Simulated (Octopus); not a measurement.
# AlHBr2 (SMILES [Br][AlH][Br]), step by step, part 3 of 4

Octopus 16.4. Earlier steps stand in the parts before.

## 4. Energy and forces at PBE (scalar, in the pseudopotentials, pseudodojo_lda potentials, box margin 5 angstrom, extra states 0, grid spacing 0.17 angstrom, mix field default) (run 6)

geometry.xyz reads:

```xyz
4

Br    -2.044500     0.129275    -0.664325
Al     0.094700     0.155775     0.003575
Br     1.041500    -1.777925     0.626175
H      0.908300     1.492875     0.034575
```

Launch:

```console
$ OMP_NUM_THREADS=1 octopus > gs.log
```

What it wrote:

```text
Version                : 16.4
************************** Calculation Mode **************************
Input: [CalculationMode = gs]
Input: [SpinComponents = unpolarized]
******************************* Space ********************************
Octopus will run in 3 dimension(s).
Octopus will treat the system as periodic in 0 dimension(s).
Input: [AllElectronType = no]
Input: [PseudopotentialSet = pseudodojo_lda]
Reading Coordinates from geometry.xyz
****************************** Species *******************************
  Species 'Br'
    type             : pseudopotential
    file format      : UPF2
    valence charge   : 7.0
    atomic number    :  35
    form on file     : kleinman-bylander
    lmax             : 2
    llocal           : -1
    projectors per l : 2
    total projectors : 6
    application form : kleinman-bylander
    orbitals         :  4
    bound orbitals   :  4
  Species 'Al'
    type             : pseudopotential
    file format      : UPF2
    valence charge   : 3.0
    atomic number    :  13
    form on file     : kleinman-bylander
    lmax             : 2
    llocal           : -1
    projectors per l : 2
    total projectors : 6
    application form : kleinman-bylander
    orbitals         :  4
    bound orbitals   :  4
  Species 'H'
    type             : pseudopotential
    file format      : UPF2
    valence charge   : 1.0
    atomic number    :   1
    form on file     : kleinman-bylander
    lmax             : 1
    llocal           : -1
    projectors per l : 2
    total projectors : 4
    application form : kleinman-bylander
    orbitals         :  1
    bound orbitals   :  1
***************************** Symmetries *****************************
Symmetry elements : (sigma)
Symmetry group    : Cs
Input: [CurvMethod = curv_affine]
Input: [DerivativesStencil = stencil_star]
Input: [SmearingFunction = semiconducting]
Input: [SymmetrizeDensity = no]
******************************* States *******************************
Total electronic charge  =       18.000
Number of states         =        9
States block-size        =        4
************************** Parallelization ***************************
Info: Octopus will run in *serial*
******************************** Grid ********************************
Simulation Box:
  Type = minimum
  Radius  [A] =   5.000
Main mesh:
  Spacing [A] = ( 0.170, 0.170, 0.170)    volume/point [A^3] =      0.00491
  # inner mesh =     197624
  # total mesh =     261606
  Grid Cutoff [eV] =  1301.142306    Grid Cutoff [Ry] =    95.632204
Input: [StatesPack = yes]
** Warning:
**   The XCFunctional that you selected does not match the one used
**   to generate the pseudopotentials.
Input: [StatesOrthogonalization = cholesky_serial]
**************************** Theory Level ****************************
Input: [TheoryLevel = kohn_sham]
Exchange-correlation:
  Exchange
    Perdew, Burke & Ernzerhof (GGA)
  Correlation
    Perdew, Burke & Ernzerhof (GGA)
****************************** Hartree *******************************
Input: [DressedOrbitals = no]
The chosen Poisson solver is 'interpolating scaling functions'
Input: [FilterPotentials = filter_TS]
Info: Pseudopotential for Br
  Radii for localized parts:
    local part     =  1.3 A
    non-local part =  1.5 A
    orbitals       =  4.4 A
Info: Pseudopotential for Al
  Radii for localized parts:
    local part     =  1.0 A
    non-local part =  1.4 A
    orbitals       =  6.7 A
Info: Pseudopotential for H
  Radii for localized parts:
    local part     =  1.0 A
    non-local part =  0.8 A
    orbitals       =  4.6 A
Input: [RelativisticCorrection = non_relativistic]
Input: [DFTULevel = dft_u_none]
Input: [MagneticConstrain = 0]
****************** Approximate memory requirements *******************
Mesh
  global  :       2.0 MiB
  local   :       8.0 MiB
  total   :      10.0 MiB
States
  real    :      18.0 MiB (par_kpoints + par_states + par_domains)
  complex :      35.9 MiB (par_kpoints + par_states + par_domains)
Info: Generating external potential
      done.
Input: [InteractionTiming = timing_exact]
Info: Octopus initialization completed.
Info: Starting calculation mode.
Info: Allocating ground state wave-functions
      Block       1 contains       4 states:       1 -       4
      Block       2 contains       4 states:       5 -       8
      Block       3 contains       1 states:       9 -       9
Info: Ground-state allocation done.
**************************** Eigensolver *****************************
Input: [Eigensolver = cg]
Input: [Preconditioner = pre_filter]
Input: [PreconditionerFilterFactor = 0.5000]
Input: [SubspaceDiagonalization = standard]
Input: [MixField = potential] (what to mix during SCF cycles)
Input: [MixingScheme = broyden]
Info: Mixing uses    4 steps and restarts after   20 steps.
Input: [LCAOStart = lcao_states]
Input: [LCAOScaleFactor = 1.000]
Input: [LCAOMaximumOrbitalRadius = 10.58 A]
Info: Double-precision storage for     4 extra orbitals will be allocated.
Info: Unnormalized total charge =     17.998418
Info: Renormalized total charge =     18.000000
Info: Setting up Hamiltonian.
Info: Performing initial LCAO calculation with     13 orbitals.
Info: Getting Hamiltonian matrix elements.
Eigenvalues [eV]
 #st  Spin   Eigenvalue      Occupation
   1   --   -21.538902       2.000000
   2   --   -21.349570       2.000000
   3   --   -11.771201       2.000000
   4   --    -9.855262       2.000000
   5   --    -9.737928       2.000000
   6   --    -8.901743       2.000000
   7   --    -8.684146       2.000000
   8   --    -8.590852       2.000000
   9   --    -8.472809       2.000000
Info: Ground-state restart information will be written to 'restart/gs'.
Info: SCF using real wavefunctions.
Info: Starting SCF iteration.
*********************** SCF CYCLE ITER #    1 ************************
 etot  = -9.74085483E+02 abs_ev   =  3.63E+00 rel_ev   =  1.64E-02
 ediff =        3.58E+01 abs_dens =  2.34E+00 rel_dens =  1.30E-01
Converged eigenvectors: 0
#  State  Eigenvalue [eV]  Occupation    Error
      1      -21.608729    2.000000   ( 2.3E-02)
      2      -21.412519    2.000000   ( 2.1E-02)
      3      -12.252178    2.000000   ( 7.3E-02)
      4      -10.312293    2.000000   ( 5.3E-02)
      5      -10.023816    2.000000   ( 3.8E-02)
      6       -9.018757    2.000000   ( 2.2E-02)
      7       -8.854162    2.000000   ( 3.0E-02)
      8       -8.685438    2.000000   ( 2.0E-02)
      9       -8.548453    2.000000   ( 2.2E-02)
                                                                     ^
*********************** SCF CYCLE ITER #    2 ************************
 etot  = -9.64906601E+02 abs_ev   =  8.85E+00 rel_ev   =  4.16E-02
 ediff =        3.37E-01 abs_dens =  6.37E-01 rel_dens =  3.54E-02
Converged eigenvectors: 0
#  State  Eigenvalue [eV]  Occupation    Error
      1      -21.030512    2.000000   ( 5.0E-03)
      2      -20.809333    2.000000   ( 4.2E-03)
      3      -11.887063    2.000000   ( 1.3E-02)
      4       -9.775390    2.000000   ( 1.1E-02)
      5       -9.638844    2.000000   ( 8.6E-03)
      6       -8.597716    2.000000   ( 6.0E-03)
      7       -8.321877    2.000000   ( 6.5E-03)
      8       -8.204230    2.000000   ( 5.9E-03)
      9       -8.025449    2.000000   ( 5.1E-03)
                                                                     ^
[eigenvalue tables of the cycles between left out]
*********************** SCF CYCLE ITER #    3 ************************
 etot  = -9.57415013E+02 abs_ev   =  4.82E+00 rel_ev   =  2.32E-02
 ediff =        2.75E-01 abs_dens =  1.79E-01 rel_dens =  9.92E-03
*********************** SCF CYCLE ITER #    4 ************************
 etot  = -9.44453223E+02 abs_ev   =  8.58E+00 rel_ev   =  4.31E-02
 ediff =        4.76E-01 abs_dens =  2.78E-01 rel_dens =  1.54E-02
*********************** SCF CYCLE ITER #    5 ************************
 etot  = -9.42495814E+02 abs_ev   =  9.37E-01 rel_ev   =  4.73E-03
 ediff =        7.19E-02 abs_dens =  6.33E-02 rel_dens =  3.52E-03
*********************** SCF CYCLE ITER #    6 ************************
 etot  = -9.44555613E+02 abs_ev   =  1.29E+00 rel_ev   =  6.48E-03
 ediff =        7.57E-02 abs_dens =  5.85E-02 rel_dens =  3.25E-03
*********************** SCF CYCLE ITER #    7 ************************
 etot  = -9.44084382E+02 abs_ev   =  3.18E-01 rel_ev   =  1.60E-03
 ediff =        1.73E-02 abs_dens =  1.98E-02 rel_dens =  1.10E-03
*********************** SCF CYCLE ITER #    8 ************************
 etot  = -9.44196014E+02 abs_ev   =  7.53E-02 rel_ev   =  3.78E-04
 ediff =        4.10E-03 abs_dens =  1.02E-02 rel_dens =  5.66E-04
*********************** SCF CYCLE ITER #    9 ************************
 etot  = -9.44441579E+02 abs_ev   =  1.56E-01 rel_ev   =  7.83E-04
 ediff =        9.02E-03 abs_dens =  1.05E-02 rel_dens =  5.81E-04
*********************** SCF CYCLE ITER #   10 ************************
 etot  = -9.44326456E+02 abs_ev   =  6.83E-02 rel_ev   =  3.43E-04
 ediff =        4.23E-03 abs_dens =  3.33E-03 rel_dens =  1.85E-04
*********************** SCF CYCLE ITER #   11 ************************
 etot  = -9.44335722E+02 abs_ev   =  9.08E-03 rel_ev   =  4.55E-05
 ediff =        3.41E-04 abs_dens =  7.12E-04 rel_dens =  3.96E-05
*********************** SCF CYCLE ITER #   12 ************************
 etot  = -9.44345811E+02 abs_ev   =  4.94E-03 rel_ev   =  2.48E-05
 ediff =        3.71E-04 abs_dens =  4.01E-04 rel_dens =  2.23E-05
*********************** SCF CYCLE ITER #   13 ************************
 etot  = -9.44342524E+02 abs_ev   =  2.40E-03 rel_ev   =  1.20E-05
 ediff =        1.21E-04 abs_dens =  6.60E-05 rel_dens =  3.66E-06
*********************** SCF CYCLE ITER #   14 ************************
 etot  = -9.44343428E+02 abs_ev   =  1.75E-04 rel_ev   =  8.78E-07
 ediff =        3.32E-05 abs_dens =  9.57E-05 rel_dens =  5.32E-06
*********************** SCF CYCLE ITER #   15 ************************
 etot  = -9.44343612E+02 abs_ev   =  5.50E-06 rel_ev   =  2.76E-08
 ediff =        6.78E-06 abs_dens =  2.07E-05 rel_dens =  1.15E-06
*********************** SCF CYCLE ITER #   16 ************************
 etot  = -9.44342974E+02 abs_ev   =  3.50E-04 rel_ev   =  1.76E-06
 ediff =        2.34E-05 abs_dens =  2.71E-05 rel_dens =  1.51E-06
*********************** SCF CYCLE ITER #   17 ************************
 etot  = -9.44343102E+02 abs_ev   =  8.86E-05 rel_ev   =  4.44E-07
 ediff =        4.67E-06 abs_dens =  5.81E-06 rel_dens =  3.23E-07
Converged eigenvectors: 0
#  State  Eigenvalue [eV]  Occupation    Error
      1      -20.283389    2.000000   ( 6.7E-07)
      2      -20.070075    2.000000   ( 8.7E-07)
      3      -11.053275    2.000000   ( 3.2E-07)
      4       -9.008379    2.000000   ( 4.5E-07)
      5       -8.723778    2.000000   ( 4.2E-07)
      6       -8.020457    2.000000   ( 2.7E-07)
      7       -7.616294    2.000000   ( 7.5E-07)
      8       -7.544242    2.000000   ( 3.1E-07)
      9       -7.375761    2.000000   ( 3.5E-07)
                                                                     ^
*********************** SCF CYCLE ITER #   18 ************************
 etot  = -9.44343066E+02 abs_ev   =  5.71E-06 rel_ev   =  2.86E-08
 ediff =        1.31E-06 abs_dens =  2.58E-06 rel_dens =  1.43E-07
Converged eigenvectors: 0
#  State  Eigenvalue [eV]  Occupation    Error
      1      -20.283387    2.000000   ( 5.2E-07)
      2      -20.070074    2.000000   ( 1.5E-07)
      3      -11.053277    2.000000   ( 8.9E-08)
      4       -9.008379    2.000000   ( 3.8E-07)
      5       -8.723779    2.000000   ( 8.5E-08)
      6       -8.020456    2.000000   ( 2.3E-07)
      7       -7.616293    2.000000   ( 1.1E-07)
      8       -7.544242    2.000000   ( 2.6E-07)
      9       -7.375760    2.000000   ( 2.9E-07)
                                                                     ^
Info: SCF converged in   18 iterations
** Warning:
**   Some of the states are not fully converged!
Info: Number of matrix-vector products:       1978
Octopus emitted 2 warnings.
```

Run time: 29 s. Hardware: 1 thread of Arm Neoverse V1, shared host; peak memory 0.19 GiB.

(Continued in part 4 of 4.)
